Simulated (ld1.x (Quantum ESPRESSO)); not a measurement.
# Au: an RRKJ potential and its near relatives, part 2 of 2

Aim: generate and test one potential in full, then change a few of its settings and see what happens to hardness, ghosts and transferability.

ld1.x (Quantum ESPRESSO) 7.5; first potential LDA (PZ), scalar-relativistic. The steps go on from the part before.

### Step 5. Cutoff and ghost test in a Bessel basis

A separate test, outside the generator: the pseudo-atom's Hamiltonian at the reference potential is diagonalised in spherical Bessel functions j_l(qr) that vanish at 20 bohr, with q² up to the cutoff.

All-electron valence levels (Ry): 5s -8.2061, 6s -0.5117, 5d -0.6731, 5p -4.6136, 6p -0.0916. The lowest levels of each channel (Ry) by cutoff; the last column sums, over occupied levels, occupation times the distance from the level at 400 Ry. A positive value at high cutoff is not a bound level.

| cutoff (Ry) | s #1 | s #2 | d #1 | p #1 | p #2 | f #1 | Σ f·Δε (mRy) |
| --- | --- | --- | --- | --- | --- | --- | --- |
| 8 | -7.0643 | -0.4219 | 0.0050 | -3.0307 | -0.0247 | 0.1161 | 18150.4 |
| 18 | -7.2373 | -0.5009 | -0.4672 | -4.3667 | -0.0800 | 0.1161 | 5380.3 |
| 35 | -7.9025 | -0.5284 | -0.6678 | -4.4518 | -0.0863 | 0.1161 | 1678.6 |
| 55 | -8.1898 | -0.5518 | -0.6731 | -4.5716 | -0.0910 | 0.1161 | 290.5 |
| 80 | -8.2061 | -0.5529 | -0.6731 | -4.6005 | -0.0927 | 0.1161 | 82.3 |
| 120 | -8.2061 | -0.5540 | -0.6732 | -4.6086 | -0.0929 | 0.1161 | 31.4 |
| 160 | -8.2061 | -0.5541 | -0.6732 | -4.6126 | -0.0931 | 0.1161 | 6.7 |
| 200 | -8.2061 | -0.5541 | -0.6732 | -4.6129 | -0.0931 | 0.1161 | 5.3 |
| 260 | -8.2061 | -0.5542 | -0.6732 | -4.6136 | -0.0932 | 0.1161 | 0.7 |
| 350 | -8.2061 | -0.5542 | -0.6732 | -4.6137 | -0.0932 | 0.1161 | 0.2 |
| 400 | -8.2061 | -0.5542 | -0.6732 | -4.6137 | -0.0932 | 0.1161 | 0.0 |

The sum stays within 10 mRy from 160 Ry and within 1 mRy from 260 Ry. The sum leaves out empty levels, which can need more. Ghost test: no level below the all-electron spectrum of its channel (s, d, p, f tested).

### Step 6. Variant: type TM; local potential the d channel; core correction a·sin(br)/r model core inside …

In full, the change is: type TM; local potential the d channel; core correction a·sin(br)/r model core inside 1.10 bohr (was a·sin(br)/r model core, default radius (core density twice the valence density)); rho0 0.

Contents of Au.in:

```
 &input
   title='Au', zed=79., rel=1, dft='PZ', iswitch=3,
   config='[Xe] 4f14 5d9 6s2 6p0',
   nld=3, rlderiv=1.85, eminld=-10.0, emaxld=5.0, deld=0.04
 /
 &inputp
   pseudotype=2, tm=.true., lloc=2,
   nlcc=.true., rcore=1.10,
   file_pseudopw='Au.UPF', file_wfcaegen='ae.wfc', file_wfcncgen='nc.wfc', file_beta='beta', file_chi='chi'
 /
3
5S  1  0   2.00   0.00  1.55  1.55  0.0
5P  2  1   6.00   0.00  0.95  0.95  0.0
5D  3  2   9.00   0.00  1.70  1.70  0.0
 &test
   configts(1)='5s2 5p6 5d9 6s2 6p0'
 /
```

On the command line:

```console
$ ld1.x < Au.in > Au.out
```

Output in Au.out (without the banner and most projector matrices):

```text
     Program LD1 v.7.5
     [... all-electron run as in step 2 ...]


     --------------------- Generating NC pseudopotential ---------------------

      Generating local pot.: lloc=2, matching radius rcloc =   1.7000

      Computing core charge for nlcc:

       r > 1.11 : true rho core
       r < 1.11 : rho core = a sin(br)/r    a=   4.29  b=   2.50

      Integrated core pseudo-charge :   4.25

      Wfc   5S  rcut= 1.538  Using Troullier-Martins method

      Wfc   5P  rcut= 0.957  Using Troullier-Martins method

     ------------------- End of pseudopotential generation -------------------

     [... all-electron run as in step 2 ...]


     Computing logarithmic derivative in   1.84379
     Computing logarithmic derivative in   1.84379
     Computing the partial wave expansion
     R is outside the sphere for l=    0 j= 0.00
     R is outside the sphere for l=    1 j= 0.00
       no projector for channel:   2

     ---------------------- Testing the pseudopotential ----------------------

     Au
     scalar relativistic calculation

     atomic number is 79.00   valence charge is 19.00
     dft =PZ   lsd =0 sic =0 latt =0  beta=0.20 tr2=1.0E-14
     mesh =1279 r(mesh) = 100.03820 xmin = -7.00 dx = 0.01250

     n l     nl             e AE (Ry)        e PS (Ry)    De AE-PS (Ry)
     1 0     5S   1( 2.00)       -8.20610       -8.20609       -0.00001
     2 1     5P   1( 6.00)       -4.61362       -4.61370        0.00008
     3 2     5D   1( 9.00)       -0.67311       -0.67311        0.00001
     2 0     6S   1( 2.00)       -0.51174       -0.48050       -0.03123  !
     3 1     6P   1( 0.00)       -0.09155       -0.08564       -0.00592  !

     eps = 4.6E-15  iter = 12

     Etot =  -38002.622902 Ry,  -19001.311451 Ha, -517052.025067 eV
     Etotps =  -277.236552 Ry,    -138.618276 Ha,   -3771.995445 eV

     Ekin =      83.493557 Ry,      41.746779 Ha,    1135.987720 eV
     Encl =    -559.859422 Ry,    -279.929711 Ha,   -7617.275490 eV
     Ehrt =     228.816506 Ry,     114.408253 Ha,    3113.207161 eV
     Ecxc =     -31.392235 Ry,     -15.696118 Ha,    -427.113117 eV
     (Ecc =      -3.387753 Ry,      -1.693876 Ha,     -46.092726 eV)
     Epseu=       1.705042 Ry,       0.852521 Ha,      23.198281 eV

     ---------------------- End of pseudopotential test ----------------------
```

It took 2.1 s on 1 thread, shared host. This counts the later configuration tests of the new file too.

The test run was repeated on this file; only its results are given.

Energies count from the reference configuration 5s2 5p6 5d9 6s2 6p0; the error is all-electron less pseudo. Spin-polarised rows fill open shells by Hund's rule and count from the unpolarised reference.

| valence configuration | charge | ΔE all-electron (eV) | error AE − PS (meV) |
| --- | --- | --- | --- |
| 5s2 5p6 5d10 6s1 6p0 | 0 | -1.601 | +358 |
| 5s2 5p6 5d10 6s0 6p0 | +1 | 8.173 | +721 |
| 5s2 5p6 5d9 6s0 6p0 | +2 | 29.674 | +822 |
| 5s2 5p6 5d7 6s0 6p0 | +4 | 111.839 | +1032 |
| 5s2 5p6 5d10 6s0 6p1 | 0 | 3.797 | +667 |
| 5s1 5p6 5d10 6s1 6p0 | +1 | 114.074 | -37 |
| 5s2 5p6 5d10 6s0.5 6p0 | +0.5 | 2.346 | +547 |
| 5s2 5p6 5d9 6s2 6p0 (spin-polarised) | 0 | -0.131 | +2.1 |
| 5s2 5p6 5d10 6s1 6p0 (spin-polarised) | 0 | -1.735 | +331 |

Compared with the first run, the loose cutoff stays at 160 Ry, the largest test error goes from -3971 to +1032 meV, a bound ghost appears (p) and the phase difference near zero goes from 0.38 to 0.24 rad.

### Step 7. Comparison

This closing draws on all 2 parts.

Cutoffs, loose and tight: the cutoffs (Ry, on a coarse ladder) from which the occupation-weighted sum of valence levels, in a spherical-Bessel basis at the reference potential, stays within 10 and 1 mRy of its value at 400 Ry; empty and scattering waves don't count. The number of plane waves in a given cell goes as the cutoff to the power 3/2; it is given for the loose cutoff, relative to the first potential. Test errors are all-electron less pseudo. The phase difference is the largest within 1 Ry of zero, over the channels with partial waves.

```csv
change,outcome,"cutoff, loose","cutoff, tight","plane waves, relative",bound ghosts,largest test error (meV),phase difference near zero (rad)
first potential,generated,160 Ry,260 Ry,1.00,none,-3971,0.377
"type TM; local potential the d channel; core correction a·sin(br)/r model core inside 1.10 bohr (was a·sin(br)/r model core, default radius (core density twice the valence density)); rho0 0",generated,160 Ry,260 Ry,1.00,p,+1032,0.243
```

**Reading.** 1 of the 2 potentials written has a bound ghost.

The first potential by itself. Already in the reference configuration the 6s level is off by 577 meV; it has no partial wave or projector of its own. By total energies transferability is poor: the largest error is 3971 meV on 111.8 eV, for 5s2 5p6 5d7 6s0 6p0. That test lies far up in energy; among those under 40 eV, nearer to bonding, the largest error is 2141 meV. It counts as very hard, with 160 Ry needed at the looser tolerance. The slowest occupied level is 5p: taken alone it needs 200 Ry to come within 1 mRy, against 90 Ry for 6s.
